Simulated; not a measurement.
**Te4Mo2 slab: levels of theory**

Computed with an electronic-structure code (DFT PBE+D3(BJ), scalar-relativistic, plane waves, PAW, and further levels as typed in the inputs, unless a step's input says otherwise).

## (1) The structure to begin with

Symmetry: P2_1/m, No. 11, monoclinic system. Conventional cell: a = 6.330 Å, b = 3.469 Å, c = 18.110 Å, α = 90.00°, β = 90.00°, γ = 90.00°. Te (site symmetry m) has 3 Mo at 2.70 Å as nearest neighbours. Te (site symmetry m) has 3 Mo at 2.79 to 2.82 Å as nearest neighbours. Around Mo (site symmetry m) lie 6 Te at 2.70 to 2.82 Å and 2 Mo at 2.89 Å.

Coordinates:

```cif
data_structure
_symmetry_space_group_name_H-M 'P 1'
_symmetry_Int_Tables_number 1
_cell_length_a 6.3300
_cell_length_b 3.4690
_cell_length_c 18.1096
_cell_angle_alpha 90.000
_cell_angle_beta 90.000
_cell_angle_gamma 90.000
_cell_volume 397.66
loop_
_atom_site_label
_atom_site_type_symbol
_atom_site_fract_x
_atom_site_fract_y
_atom_site_fract_z
_atom_site_occupancy
Te1 Te 0.88783 0.25000 0.38654 1
Te2 Te 0.38944 0.75000 0.42021 1
Mo1 Mo 0.78041 0.75000 0.49435 1
Mo2 Mo 0.14480 0.25000 0.50565 1
Te3 Te 0.53578 0.25000 0.57979 1
Te4 Te 0.03738 0.75000 0.61346 1
```

## (2) Relaxing the atoms: Te4Mo2 slab, no spin

Contents of input.yaml:

```yaml
crystal:
  lattice:
    - [6.33, 0.0, 0.0]
    - [0.0, 3.469, 0.0]
    - [0.0, 0.0, 18.1095697915]
  atoms:
    - { symbol: Te, position: [0.8878333359, 0.25, 0.3865359631] }
    - { symbol: Te, position: [0.3894371832, 0.75, 0.4202086685] }
    - { symbol: Mo, position: [0.7804136815, 0.75, 0.4943497048] }
    - { symbol: Mo, position: [0.1448000066, 0.25, 0.5056502952] }
    - { symbol: Te, position: [0.5357765049, 0.25, 0.5797913315] }
    - { symbol: Te, position: [0.0373803521, 0.75, 0.6134640369] }
scf:
  occupations: { method: gaussian, width: 0.03 }
output:
  forces: true
  stress: false
  write_density: true
  write_potential: true
  elf: true
  volumetric_format: npy
kpoints:
  mp_grid: { grid: [8, 14, 1] }
hamiltonian:
  xc: pbe
  dispersion: d3bj
relax:
  f_tol: 0.015
  max_steps: 120
```

Started as:

```console
$ dft run input.yaml --threads 8 --pin off --max-ram 22528MiB --backend cpu --events-out ev --progress --plain --runs-dir out
```

**Question.** How long does this run take on 8 threads of Intel Xeon Platinum 8259CL at 2.50GHz (Skylake/Cascade Lake), shared host, and how much memory does it need?

About 27 s, with a peak of 1.6 GiB.
